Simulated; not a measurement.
# CH6GeOTe: atomisation energy

How much energy holds CH6GeOTe together? A script is to give an atomisation energy; the system is CH6GeOTe.

All numbers are computed with the Python package of the program. Level of theory: r2SCAN+D3(BJ)/def2-SVP.

## Step 1: The system

Bond lengths: Ge1–O2 1.751 Å, O2–C3 1.430 Å, C3–Te4 2.152 Å, Ge1–H5 1.599 Å, Ge1–H6 1.537 Å, Ge1–H7 1.573 Å, C3–H8 1.099 Å, C3–H9 1.122 Å, Te4–H10 1.663 Å. Angles: Ge1–O2–C3 108.4°, O2–Ge1–H5 110.2°, O2–Ge1–H6 113.7°, O2–Ge1–H7 110.6°, H5–Ge1–H6 108.2°, H5–Ge1–H7 106.7°, H6–Ge1–H7 107.2°, O2–C3–Te4 105.2°, O2–C3–H8 108.1°, O2–C3–H9 108.1°, Te4–C3–H8 108.4°, Te4–C3–H9 109.9°, H8–C3–H9 116.5°, C3–Te4–H10 92.2°.

No structure file is read: the coordinates are typed or built in the script.

## Step 2: The code

Contents of ch6geote_tae.py:

```python
"""Energy to split CH6GeOTe into its atoms."""

from collections import Counter

import dft as az


def energy(molecule, charge=0, unpaired=0):
    calc = (
        molecule.calculation()
        .basis(gaussian="def2-SVP")
        .functional("r2scan", dispersion="d3bj")
    )
    if charge:
        calc = calc.charge(charge)
    if unpaired:
        calc = calc.spin("collinear", total=unpaired)
    report = calc.run().report
    if report["published_state_doubts"]:
        print("  doubts:", report["published_state_doubts"])
    return report["free_energy_ev"]

GEOMETRY = """
Ge    0.36440    1.52350    0.41620
O     0.62270   -0.20780    0.39380
C    -0.55730   -0.83280   -0.11840
Te   -0.11790   -2.93890   -0.13960
H     0.03060    2.05160   -1.05580
H     1.56520    2.31990    0.95080
H    -0.87270    1.88580    1.31780
H    -0.69840   -0.49670   -1.15550
H    -1.39900   -0.62640    0.59350
H     1.14560   -2.72940   -1.19980
"""


def main() -> None:
    system = az.Crystal.molecule()
    for line in GEOMETRY.strip().splitlines():
        symbol, *xyz = line.split()
        system = system.atom(symbol, [float(v) for v in xyz])

    # unpaired electrons of the ground-state atoms
    unpaired = {"Ge": 2, "O": 2, "C": 2, "Te": 2, "H": 1}
    counts = Counter(site.symbol for site in system.cartesian_sites)
    atom_energy = {s: energy(az.Crystal.molecule().atom(s, (0, 0, 0)), 0, unpaired[s]) for s in counts}
    whole = energy(system, 0, 0)
    for s, e in atom_energy.items():
        print(f"{s:2s} x{counts[s]}  {e:14.5f} eV")
    print(f"CH6GeOTe: {whole:.5f} eV")
    split = sum(counts[s] * e for s, e in atom_energy.items()) - whole
    print(f"atomisation energy (no zero-point term): {split:.3f} eV, {split / sum(counts.values()):.3f} eV an atom")


if __name__ == "__main__":
    main()
```

## Step 3: The calls as engine input

The package turns the script's settings into the engine's input (first run):

```yaml
crystal:
  periodic: [false, false, false]
  atoms:
    - { symbol: Ge, position_ang: [0.0, 0.0, 0.0] }
basis:
  gaussian:
    orbitals: def2-SVP
hamiltonian:
  xc: r2scan
  dispersion: d3bj
magnetization:
  spin_polarized: true
  initial_magnetization: 2.0
```

## Step 4: Launch

Started as:

```sh
python ch6geote_tae.py
```

Standard output:

```text
DeckWarning: the engine holds no damping parameters fitted to this dispersion correction and functional, so the run takes those fitted to r2scan beside the three-body term, which d3bj leaves out (hamiltonian.dispersion, under Limitations)
Ge x1    -56508.47260 eV
O  x1     -2039.86316 eV
C  x1     -1028.24726 eV
Te x1     -7294.80548 eV
H  x6       -13.58417 eV
CH6GeOTe: -66983.81378 eV
atomisation energy (no zero-point term): 30.920 eV, 3.092 eV an atom
```

(Warnings from the package without file and line.)

Run time: 15 s. Hardware: 1 thread of Arm Neoverse V1, shared host; peak memory 0.24 GiB.

## Step 5: Inputs of later runs

The engine's inputs for some of the other runs:

Run 2, against run 1:

```diff
@@ -4 +4 @@
-    - { symbol: Ge, position_ang: [0.0, 0.0, 0.0] }
+    - { symbol: O, position_ang: [0.0, 0.0, 0.0] }
```

Run 4, against run 1:

```diff
@@ -4 +4 @@
-    - { symbol: Ge, position_ang: [0.0, 0.0, 0.0] }
+    - { symbol: Te, position_ang: [0.0, 0.0, 0.0] }
```

Run 6, against run 1:

```diff
@@ -4 +4,10 @@
-    - { symbol: Ge, position_ang: [0.0, 0.0, 0.0] }
+    - { symbol: Ge, position_ang: [0.3644, 1.5235, 0.4162] }
+    - { symbol: O, position_ang: [0.6227, -0.2078, 0.3938] }
+    - { symbol: C, position_ang: [-0.5573, -0.8328, -0.1184] }
+    - { symbol: Te, position_ang: [-0.1179, -2.9389, -0.1396] }
+    - { symbol: H, position_ang: [0.0306, 2.0516, -1.0558] }
+    - { symbol: H, position_ang: [1.5652, 2.3199, 0.9508] }
+    - { symbol: H, position_ang: [-0.8727, 1.8858, 1.3178] }
+    - { symbol: H, position_ang: [-0.6984, -0.4967, -1.1555] }
+    - { symbol: H, position_ang: [-1.399, -0.6264, 0.5935] }
+    - { symbol: H, position_ang: [1.1456, -2.7294, -1.1998] }
@@ -11,3 +19,0 @@
-magnetization:
-  spin_polarized: true
-  initial_magnetization: 2.0
```

## Step 6: The runs side by side

From the records of these 6 runs:

```tsv
run	system	unpaired or total moment	energy (eV)	<S²>	SCF cycles	CPU time (s)
1	Ge	2	-56508.4726	2.00	44	3.2
2	O	2	-2039.8632	2.00	11	0.43
3	C	2	-1028.2473	2.00	27	0.68
4	Te	2	-7294.8055	2.00	39	2.4
5	H	1	-13.5842	0.75	5	0.29
6	CH6GeOTe	not set	-66983.8138	0.00	16	7.5
```

Totals carry meaning only in balanced differences at one level of theory.

## Step 7: What came out

| quantity | value |
| --- | --- |
| atomisation energy, no zero point | 30.920 eV |
| runs compared | 6 |

In words: Zero-point motion and spin-orbit terms of the atoms are left out, and both would lower it. 30.920 eV from the electronic energies, without the zero-point term. The geometry is a force-field or estimated start, not a minimum of this method, and the basis set is short of its limit. All parts are taken at fixed geometry, without zero-point energy. def2 sets replace the cores of elements past krypton by effective core potentials. The spin-orbit lowering of heavy atoms is left out. A dispersion term here runs with damping parameters fitted for another variant or functional.
